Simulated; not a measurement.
# PtC: a trial structure relaxed, part 2 of 3

Aim: relax PtC from this start, zinc blende type (F-43m, No. 216), and see where it ends.

DFT PBE, scalar-relativistic, plane waves, PAW.

### 4 Full relaxation (candidate A)


The input, input.yaml:

```yaml
crystal:
  lattice:
    - [0.0, 2.361254373, 2.361254373]
    - [2.361254373, 0.0, 2.361254373]
    - [2.361254373, 2.361254373, 0.0]
  atoms:
    - { symbol: Pt, position: [0.0, 0.0, 0.0] }
    - { symbol: C, position: [0.25, 0.25, 0.25] }
basis:
  ecutwfc: 420
kpoints:
  mp_grid: { grid: [20, 20, 20] }
hamiltonian:
  xc: pbe
scf:
  occupations: { method: gaussian, width: 0.1 }
output:
  forces: true
  stress: true
  eigenvalues: true
  write_density: true
  write_potential: true
  elf: true
  volumetric_format: npy
relax:
  adjacent_minimum: "off"
  f_tol: 0.01
  max_steps: 80
  cell: { stress_tol: 0.05 }
```

Run with:

```
dft run input.yaml --threads 1 --pin off --max-ram 2560MiB --backend cpu --events-out ev --progress --plain --runs-dir out
```

Standard output:

```text
Warning: RAYON_NUM_THREADS=1 ignored (pool sized by the plan → 1); use --threads N
Engine: dft, aarch64-unknown-linux-gnu
Pseudopotentials: kind: paw
Pseudopotential: Pt, paw, valence charge 18, recommended cutoff 420 eV (normal), Pt.paw
Pseudopotential: C, paw, valence charge 4, recommended cutoff 420 eV (normal), C.paw
Functional definition: PBE
  parameter kappa = 0.804
  parameter beta = 0.06672455060314922
  exchange = pbe_x(kappa = kappa, mu = beta*pi^2/3)
  correlation = pbe_c(beta = beta)
Crystal: 2 atoms, lattice volume = 26.330 Å³
Basis set: ecut = 420 eV, 531 PW (Γ), exchange–correlation on 48×48×48 points (8 copies of the dense FFT grid, shifted against one another)
Bands: 15, of which v1, the nominal top of the filled ones, is band 11 counted from 1 (10 counted from 0)
Symmetry: 24 space group operations
Space group: F-43m (ITA 216), of the structure as read, at distance tolerance 3.0e-5 Å
k-points: 256 of 8000 (time reversal used)
Non-local potential: Pt, projectors of the file, l = 0: 3, l = 1: 2, l = 2: 2, l = 3: 1
Non-local potential: C, projectors of the file, l = 0: 2, l = 1: 2, l = 2: 1
PAW form: soft (Blöchl's): semilocal exchange-correlation on the pseudo side does not see the compensation charge
PAW one-centre angular grid: Pt, 590 points (default); XC on 64 Gauss nodes
PAW one-centre angular grid: C, 110 points (default); XC on 64 Gauss nodes
Initial density: superposition of atomic densities (neutral atoms: chi_scale 0, normalization atom), corrected by the library's trained network
Initial wavefunctions: pseudopotential atomic-orbital guess
Functional: x = pbe(κ = 0.804, μ = 0.2195149727645171), c = pbe(β = 0.06672455060314922)
SCF iter   1: F=—  HF=-12772.191335 eV  |F-HF|=—  |Δ(HF+E_count)|=         —  Δρ=7.48e-3  dr2=1.64e-2  ethr=1.77e-3  ⟨swp⟩=5.0  Hψ=18046  notcnv=0
preconditioner: auto → none  [metal: Δε(μ)=0.008 eV  Ē_g=11.005 eV  σ=0.100 eV  W_gap=0.05  n_scr=8 (ndim 8)  ℏωp=27.1 eV  f_vac=0.006  D(μ)=0.92/eV (n_scr^D=8)  sad-step TF]
SCF iter   2: F=—  HF=-12772.189880 eV  |F-HF|=—  |Δ(HF+E_count)|=   1.46e-3  Δρ=4.40e-3  dr2=6.01e-3  ethr=7.43e-5  ⟨swp⟩=1.2  Hψ=6159  notcnv=0
SCF iter   3: F=—  HF=-12772.188873 eV  |F-HF|=—  |Δ(HF+E_count)|=   1.01e-3  Δρ=4.54e-4  dr2=6.82e-5  ethr=2.73e-5  ⟨swp⟩=2.6  Hψ=5451  notcnv=0
SCF iter   4: F=—  HF=-12772.188869 eV  |F-HF|=—  |Δ(HF+E_count)|=   3.66e-6  Δρ=6.96e-5  dr2=5.77e-7  ethr=3.10e-7  ⟨swp⟩=2.0  Hψ=5346  notcnv=0
iter 5 did not close the SCF: its close was put off for the readings that it lacked (scf_convergence_deferred on its scf_iter line)
SCF iter   5: F=-12772.188869 eV  HF=-12772.188869 eV  |F-HF|=7.15e-9  |Δ(HF+E_count)|=   2.06e-7  Δρ=8.73e-6  dr2=7.40e-9  ethr=2.62e-9  ⟨swp⟩=2.1  Hψ=5708  notcnv=0
SCF iter   6: F=-12772.188869 eV  HF=-12772.188869 eV  |F-HF|=1.80e-10  |Δ(HF+E_count)|=   8.94e-9  Δρ=1.08e-6  dr2=1.32e-10  ethr=3.36e-11  ⟨swp⟩=5.7  Hψ=21417  notcnv=0
SCF 1 converged in 6 iterations: F = -12772.188869 eV  dr2 = 1.32e-10
relax step   1: F+E_penalty+E_count = -12772.18886914 eV  Δ(F+E_penalty+E_count) = +0.000e0 eV  max|allowed force component| = 2.313e-17 eV/Å  Δτ_max = 0.0000 Å  P = -0.600 GPa  Ω = 26.330 Å³  (6 SCF iters, dr2 threshold 1.00e-7 eV, accepted)
Crystal: 2 atoms, lattice volume = 26.256 Å³
Initial density: handed on by an earlier stage of this run
Initial wavefunctions: those handed on with the density
iter 1 solved again at ethr=9.49e-7 eV; its pass at ethr=3.10e-3 eV (dr2=2.09e-4 eV) is discarded
SCF iter   1: F=—  HF=-12772.189163 eV  |F-HF|=—  |Δ(HF+E_count)|=         —  Δρ=7.84e-4  dr2=2.16e-4  ethr=9.49e-7  ⟨swp⟩=1.9  Hψ=21298  notcnv=0
preconditioner: auto → none  [metal: Δε(μ)=0.019 eV  Ē_g=11.050 eV  σ=0.100 eV  W_gap=0.11  n_scr=8 (ndim 8)  ℏωp=27.1 eV  f_vac=0.003  D(μ)=0.91/eV (n_scr^D=8)]
SCF iter   2: F=—  HF=-12772.189127 eV  |F-HF|=—  |Δ(HF+E_count)|=   3.67e-5  Δρ=3.01e-4  dr2=3.09e-5  ethr=9.49e-7  ⟨swp⟩=1.0  Hψ=3840  notcnv=0
SCF iter   3: F=—  HF=-12772.189121 eV  |F-HF|=—  |Δ(HF+E_count)|=   6.21e-6  Δρ=3.86e-5  dr2=4.11e-7  ethr=1.41e-7  ⟨swp⟩=1.2  Hψ=3926  notcnv=0
iter 4 did not close the SCF: its close was put off for the readings that it lacked (scf_convergence_deferred on its scf_iter line)
SCF iter   4: F=-12772.189120 eV  HF=-12772.189120 eV  |F-HF|=1.48e-9  |Δ(HF+E_count)|=   9.26e-8  Δρ=7.41e-6  dr2=7.29e-9  ethr=1.87e-9  ⟨swp⟩=2.3  Hψ=5128  notcnv=0
iter 5 did not close the SCF: its close was put off for the readings that it lacked (scf_convergence_deferred on its scf_iter line)
SCF iter   5: F=-12772.189120 eV  HF=-12772.189120 eV  |F-HF|=6.55e-11  |Δ(HF+E_count)|=  6.33e-10  Δρ=1.61e-6  dr2=3.67e-10  ethr=3.31e-11  ⟨swp⟩=2.0  Hψ=6386  notcnv=0
SCF iter   6: F=-12772.189120 eV  HF=-12772.189120 eV  |F-HF|=7.28e-12  |Δ(HF+E_count)|=  7.28e-11  Δρ=2.42e-7  dr2=8.80e-12  ethr=1.67e-12  ⟨swp⟩=4.1  Hψ=17789  notcnv=0
SCF 2 converged in 6 iterations: F = -12772.189120 eV  dr2 = 8.80e-12
relax step   2: F+E_penalty+E_count = -12772.18912043 eV  Δ(F+E_penalty+E_count) = -2.513e-4 eV  max|allowed force component| = 5.089e-17 eV/Å  Δτ_max = 0.0000 Å  P = +0.022 GPa  Ω = 26.256 Å³  energy of the carried Pulay correction = +1.162e-4 eV  (6 SCF iters, dr2 threshold 2.00e-7 eV, accepted)
Initial wavefunctions: pseudopotential atomic-orbital guess (no wavefunctions were taken with the density)
iter 1 solved again at ethr=3.42e-8 eV; its pass at ethr=3.10e-3 eV (dr2=7.52e-6 eV) is discarded
SCF iter   1: F=—  HF=-12772.188993 eV  |F-HF|=—  |Δ(HF+E_count)|=         —  Δρ=1.32e-5  dr2=9.47e-9  ethr=3.42e-8  ⟨swp⟩=3.0  Hψ=28593  notcnv=0
preconditioner: auto → none  [metal: Δε(μ)=0.018 eV  Ē_g=11.052 eV  σ=0.100 eV  W_gap=0.10  n_scr=8 (ndim 8)  ℏωp=27.1 eV  f_vac=0.003  D(μ)=0.91/eV (n_scr^D=8)]
SCF iter   2: F=—  HF=-12772.188998 eV  |F-HF|=—  |Δ(HF+E_count)|=   4.88e-6  Δρ=6.04e-6  dr2=1.30e-9  ethr=4.31e-11  ⟨swp⟩=2.3  Hψ=6614  notcnv=0
SCF iter   3: F=—  HF=-12772.188998 eV  |F-HF|=—  |Δ(HF+E_count)|=   2.75e-9  Δρ=1.10e-6  dr2=4.02e-11  ethr=5.90e-12  ⟨swp⟩=2.0  Hψ=5516  notcnv=0
iter 4 did not close the SCF: its close was put off for the readings that it lacked (scf_convergence_deferred on its scf_iter line)
SCF iter   4: F=-12772.188998 eV  HF=-12772.188998 eV  |F-HF|=0.00e0  |Δ(HF+E_count)|=  1.29e-10  Δρ=9.19e-8  dr2=6.87e-13  ethr=1.00e-12  ⟨swp⟩=1.0  Hψ=3840  notcnv=0
iter 5 did not close the SCF: its close was put off for the readings that it lacked (scf_convergence_deferred on its scf_iter line)
SCF iter   5: F=-12772.188998 eV  HF=-12772.188998 eV  |F-HF|=1.82e-12  |Δ(HF+E_count)|=    0.00e0  Δρ=1.79e-8  dr2=6.26e-14  ethr=1.00e-12  ⟨swp⟩=1.0  Hψ=3840  notcnv=0
iter 6 did not close the SCF: its close was put off for the readings that it lacked (scf_convergence_deferred on its scf_iter line)
SCF iter   6: F=-12772.188998 eV  HF=-12772.188998 eV  |F-HF|=3.64e-12  |Δ(HF+E_count)|=  3.64e-12  Δρ=2.51e-9  dr2=4.69e-16  ethr=1.00e-12  ⟨swp⟩=1.0  Hψ=3840  notcnv=0
iter 7 did not close the SCF: its close was put off for the readings that it lacked (scf_convergence_deferred on its scf_iter line)
SCF iter   7: F=-12772.188998 eV  HF=-12772.188998 eV  |F-HF|=1.82e-12  |Δ(HF+E_count)|=    0.00e0  Δρ=6.99e-10  dr2=1.44e-16  ethr=1.00e-12  ⟨swp⟩=1.0  Hψ=3840  notcnv=0
SCF iter   8: F=-12772.188998 eV  HF=-12772.188998 eV  |F-HF|=3.64e-12  |Δ(HF+E_count)|=    0.00e0  Δρ=1.36e-10  dr2=4.56e-18  ethr=1.00e-12  ⟨swp⟩=1.4  Hψ=9130  notcnv=0
SCF 3 converged in 8 iterations: F = -12772.188998 eV  dr2 = 4.56e-18
relax step   3: F+E_penalty+E_count = -12772.18899787 eV  Δ(F+E_penalty+E_count) = +1.226e-4 eV  max|allowed force component| = 5.089e-17 eV/Å  Δτ_max = 0.0000 Å  P = +0.018 GPa  Ω = 26.256 Å³  stress off target by 1.81e-2 GPa  SCF on the basis re-selected at this cell (its energy is not comparable with the rows above)  (8 SCF iters)
basis re-selected at this cell: Δ(F+E_penalty+E_count) = +1.226e-4 eV, ΔP = -0.004 GPa vs the last step (what re-selecting the basis moved, of the pressure what is left beyond the Pulay correction that the steps carried, after the strain that the cell walked since its last selection, with what the two solves' SCF thresholds leave and, on support functions, any second-order correction that the steps lacked; it is no measure of the basis error at this ecutwfc). This SCF's stress stands 1.81e-2 GPa from its target on what of the cell is left free (relax.cell.stress_tol is 5.00e-2 GPa) and its largest allowed force component is 5.09e-17 eV/Å (relax.f_tol is 1.00e-2 eV/Å): within both
SCF converged after 8 iterations
Free energy (F): -12772.188998 eV
Harris-Foulkes:  -12772.188998 eV  (|F-HF|=3.64e-12)
Internal energy: -12772.184447 eV  (E = F + TS)
E sigma→0 (E₀):  -12772.186723 eV
Entropy (-TS):   -0.004551 eV (-2.275 meV/atom)
Fermi energy:    16.276547 eV
--- Per-component energies (eV) ---
  E_band       = -248.830740
  E_kinetic    = 721.128895
  E_local      = -2065.393412  (includes V_loc(G=0)·N_el)
  E_nonlocal   = 225.415831
  E_hartree    = 762.686988
  E_xc         = -308.686162
  E_vxc        = -360.848456  (∫ρ·V_xc dr)
  E_paw        = -9552.271722  (= ΣΔE_a)
  E_vpaw       = -294.507773  (= ΣTr[D̂ρ^β])
  E_aug_tail   = 0.000200  (compensation charges beyond the density's cutoff)
  E_ewald      = -2555.065065
  E_smearing   = -0.004551  (= −TS)
  E_closure    = -0.000000  (closes the sum)
  Σ components = -12772.188998   (vs F -12772.188998, Δ=0.00e0)
--- Forces (eV/Å), atoms counted from 1 ---
  atom   1  Pt    -0.00000000     0.00000000     0.00000000
  atom   2  C     -0.00000000    -0.00000000    -0.00000000
  max |Σ_I F_I| component: 6.57e-16 eV/Å
--- Stress (GPa, compression-positive) ---
        0.018086       0.000000       0.000000
        0.000000       0.018086      -0.000000
        0.000000      -0.000000       0.018086
  P = ⅓ Tr σ = 0.0181 GPa (0.181 kbar)
--- Band table (eV; the first three rows and the last of 256) ---
  k-point 0: bands = ["-83.6552", "-37.8471", "-37.8471", "-37.8471", "2.0035", "9.0078", "9.0078", "9.0078", "12.3937", "12.3937", "19.0801", "20.8968", "20.8968", "20.8968", "28.6040"]
  k-point 1: bands = ["-83.6552", "-37.8486", "-37.8473", "-37.8473", "2.0433", "8.9875", "9.0283", "9.0283", "12.3842", "12.3842", "19.1569", "20.7887", "20.8667", "20.8667", "28.2541"]
  k-point 2: bands = ["-83.6550", "-37.8530", "-37.8481", "-37.8481", "2.1597", "8.9350", "9.0870", "9.0870", "12.3607", "12.3607", "19.3320", "20.5132", "20.7721", "20.7721", "27.4570"]
  k-point 255: bands = ["-83.6527", "-37.8925", "-37.8860", "-37.8719", "4.2790", "9.1682", "10.2814", "10.7784", "12.4614", "13.3742", "13.7258", "15.4231", "17.4217", "25.6626", "26.4100"]
--- Relaxed structure (2 steps of the walk, 2 accepted, 1 SCFs on fresh bases) ---
  F+E_penalty+E_count = -12772.18899787 eV   max|allowed force component| = 5.089e-17 eV/Å   (the final SCF, on the basis selected at the relaxed cell)
  cell:  # Å, volume = 26.2557 Å³
    - [-8.6621324559225e-34, 2.3590187470836503, 2.3590187470836503]
    - [2.3590187470836503, -7.490196888356518e-33, 2.3590187470836503]
    - [2.3590187470836503, 2.3590187470836503, -6.369215041119488e-33]
  atoms:
    - { symbol: Pt, position: [5.811424220392139e-34, -7.986460185919022e-34, -9.413827538296038e-34] }
    - { symbol: C, position: [0.25, 0.25, 0.25] }
```

Run time: 29 s. Hardware: 1 thread of Arm Neoverse V2, shared host; peak memory 0.4 GiB.

Step by step:

```csv
step,energy from step 1 (eV/cell),largest force component (eV/Å),pressure (GPa),volume (Å³)
1,0.0000,0.0000,-0.60,26.33
2,-0.0003,0.0000,0.02,26.26
3,-0.0001,0.0000,0.02,26.26
```

Step 1 is the start. Step 3 repeats the geometry before it on a plane-wave basis chosen anew for that cell, so its energy need not be comparable with the rows above.

Lengths and angles in the start's conventional setting:

|  | before | after | change |
| --- | --- | --- | --- |
| a (Å) | 4.723 | 4.718 | -0.1 % |
| b (Å) | 4.723 | 4.718 | -0.1 % |
| c (Å) | 4.723 | 4.718 | -0.1 % |
| volume (Å³/atom) | 13.17 | 13.13 | -0.3 % |
| shortest distance (Å) | 2.045 | 2.043 | -0.1 % |
| space group (0.01 Å) | F-43m | F-43m | same |

The run keeps the 24 symmetry operations of the start, so it could not have lowered the symmetry.

Axes a, b and c in the maps are those of this run's conventional cell (a, b, c = 4.718, 4.718, 4.718 Å).

Density in a lattice plane of the grid's cell (edges 4.72 and 4.72 Å, at 0.000 of the third edge), which holds Pt.

Ten even steps from '0' (0.04 e/Å³) to '9' (12.05 e/Å³):
```
986310000000000000001368
654200000000000000000245
321100000000000000000112
000000000000000000000000
000000000000000000000000
000000000000000000000000
000000000112321100000000
000000000245654200000000
000000001368986310000000
000000001479997410000000
000000001368986310000000
000000000245654200000000
000000000112321100000000
000000000000000000000000
000000000000000000000000
000000000000000000000000
321100000000000000000112
654200000000000000000245
986310000000000000001368
997410000000000000001479
```
Columns run along the first of these edges and rows up along the second, over one cell in 24 and 20 even steps from the bottom left corner. Atoms in the plane (fractional): Pt at (0.00, 0.00), Pt at (0.50, 0.50).

ELF in the same plane.

Ten even steps from '0' (0.01) to '9' (0.69):
```
999875331000000013357899
998654332100000123345689
886433332211111223333468
654334443222222334443345
443344444334443344444334
222234443345654334443222
111223333468886433332211
000123345689998654332100
000013357899999875331000
000013457999999975431000
000013357899999875331000
000123345689998654332100
111223333468886433332211
222334443345654334443222
443344444334443344444334
654334443222222234443345
886433332211111223333468
998654332100000123345689
999875331000000013357899
999975431000000013457999
```
Columns run along the first of these edges and rows up along the second, over one cell in 24 and 20 even steps from the bottom left corner. Atoms in the plane (fractional): Pt at (0.00, 0.00), Pt at (0.50, 0.50).

Both are smooth fields of the valence electrons: close to the nuclei they are not physical.

The highest ELF values outside the cores: 0.80 on the C–Pt line, 0.7 Å from C.

### 5 A further run, with the input changed

The input, input.yaml:

```yaml
crystal:
  lattice:
    - [0.0, 2.3590187471, 2.3590187471]
    - [2.3590187471, 0.0, 2.3590187471]
    - [2.3590187471, 2.3590187471, 0.0]
  atoms:
    - { symbol: Pt, position: [0.0, 0.0, 0.0] }
    - { symbol: C, position: [0.25, 0.25, 0.25] }
basis:
  ecutwfc: 420
kpoints:
  mp_grid: { grid: [20, 20, 20] }
hamiltonian:
  xc: pbe
scf:
  occupations: { method: gaussian, width: 0.1 }
  mixing: { algorithm: anderson, beta: 0.005, ndim: 1 }
  max_iter: 80
output:
  forces: true
  eigenvalues: true
  stress: true
```

Run with:

```
dft run input.yaml --threads 1 --pin off --max-ram 2560MiB --backend cpu --events-out ev --progress --plain --runs-dir out
```

Standard output, cut to the lines that bear on the results:

```text
Warning: RAYON_NUM_THREADS=1 ignored (pool sized by the plan → 1); use --threads N
[...]
[... 4 set-up lines as earlier in the session ...]
[...]
Crystal: 2 atoms, lattice volume = 26.256 Å³
[...]
  atom   2  C     -0.00000000     0.00000000    -0.00000000
[...]
--- Stress (GPa, compression-positive) ---
        0.017952      -0.000000       0.000000
       -0.000000       0.017952      -0.000000
        0.000000      -0.000000       0.017952
  P = ⅓ Tr σ = 0.0180 GPa (0.180 kbar)
--- Band table (eV; the first three rows and the last of 256) ---
  k-point 0: bands = ["-83.6553", "-37.8471", "-37.8471", "-37.8471", "2.0035", "9.0078", "9.0078", "9.0078", "12.3937", "12.3937", "19.0801", "20.8968", "20.8968", "20.8968", "28.6040"]
[...]
```

Run time: 42 s. Hardware: 1 thread of Arm Neoverse V2, shared host; peak memory 0.53 GiB.

### 6 Can this result be trusted?

The run converged and reported no error. That alone doesn't make the input a sound one.

Look at the input: scf.mixing.algorithm is anderson; scf.mixing.beta is 0.005; scf.mixing.ndim is 1. The risk: mixing too weak. The residual crept for many cycles and then fell at once, which so weak a step can't do by itself: the program changed its mixing. Several mixing settings were changed at once, so this run can't tell how much each is to blame.

The way back: delete scf.mixing.algorithm, scf.mixing.beta and scf.mixing.ndim (the default then holds).

```
    run     ending  energy change  pressure (GPa)  gap (eV)  force (eV/Å)  cycles  time
 step 4  converged              0             0.0      0.00          0.00       -  29 s
altered  converged   0.0 meV/atom             0.0      0.00          0.00      36  42 s
```

Same state: the changed mixing leaves the energy within 0.5 meV/atom.

### 7 Reference for the rattle test (candidate A)

The input, input.yaml:

```yaml
crystal:
  lattice:
    - [-2.3590187471, 0.0, -2.3590187471]
    - [-2.3590187471, -4.7180374942, 2.3590187471]
    - [-2.3590187471, 4.7180374942, 2.3590187471]
  atoms:
    - { symbol: Pt, position: [0.5, 0.5, 0.0] }
    - { symbol: Pt, position: [1.0, 0.0, 0.0] }
    - { symbol: Pt, position: [0.0, 0.5, 0.5] }
    - { symbol: Pt, position: [0.5, 0.0, 0.5] }
    - { symbol: C, position: [0.5, 0.875, 0.125] }
    - { symbol: C, position: [0.0, 0.375, 0.125] }
    - { symbol: C, position: [0.0, 0.875, 0.625] }
    - { symbol: C, position: [0.5, 0.375, 0.625] }
basis:
  ecutwfc: 420
kpoints:
  mp_grid: { grid: [8, 4, 4] }
hamiltonian:
  xc: pbe
scf:
  occupations: { method: gaussian, width: 0.1 }
output:
  forces: true
  stress: true
  eigenvalues: true
```

Run with:

```
dft run input.yaml --threads 1 --pin off --max-ram 2560MiB --backend cpu --events-out ev --progress --plain --runs-dir out
```

Standard output, cut to the lines that bear on the results:

```text
[...]
SCF converged after 7 iterations
Free energy (F): -51088.739414 eV
[...]
E sigma→0 (E₀):  -51088.729029 eV
Entropy (-TS):   -0.020771 eV (-2.596 meV/atom)
Fermi energy:    16.328016 eV
[...]
--- Forces (eV/Å), atoms counted from 1 ---
  atom   1  Pt    -0.00000000     0.02325175     0.00000000
  atom   2  Pt    -0.00000000     0.02325175     0.00000000
  atom   3  Pt    -0.00000000     0.02325175     0.00000000
[...]
  atom   5  C      0.00000000    -0.02325075    -0.00000000
  atom   6  C      0.00000000    -0.02325075    -0.00000000
  atom   7  C      0.00000000    -0.02325075    -0.00000000
  atom   8  C      0.00000000    -0.02325075    -0.00000000
[...]
--- Stress (GPa, compression-positive) ---
        0.031536       0.000000       0.132181
        0.000000       0.074320      -0.000000
        0.132181      -0.000000       0.031536
  P = ⅓ Tr σ = 0.0458 GPa (0.458 kbar)
--- Band table (eV; the first three rows and the last of 35) ---
[...]
```

Run time: 14 s. Hardware: 1 thread of Arm Neoverse V2, shared host; peak memory 0.38 GiB.

The cell is 4 times the relaxed one, so that distortions of longer period can show.

(Part 2 of 3 ends here.)
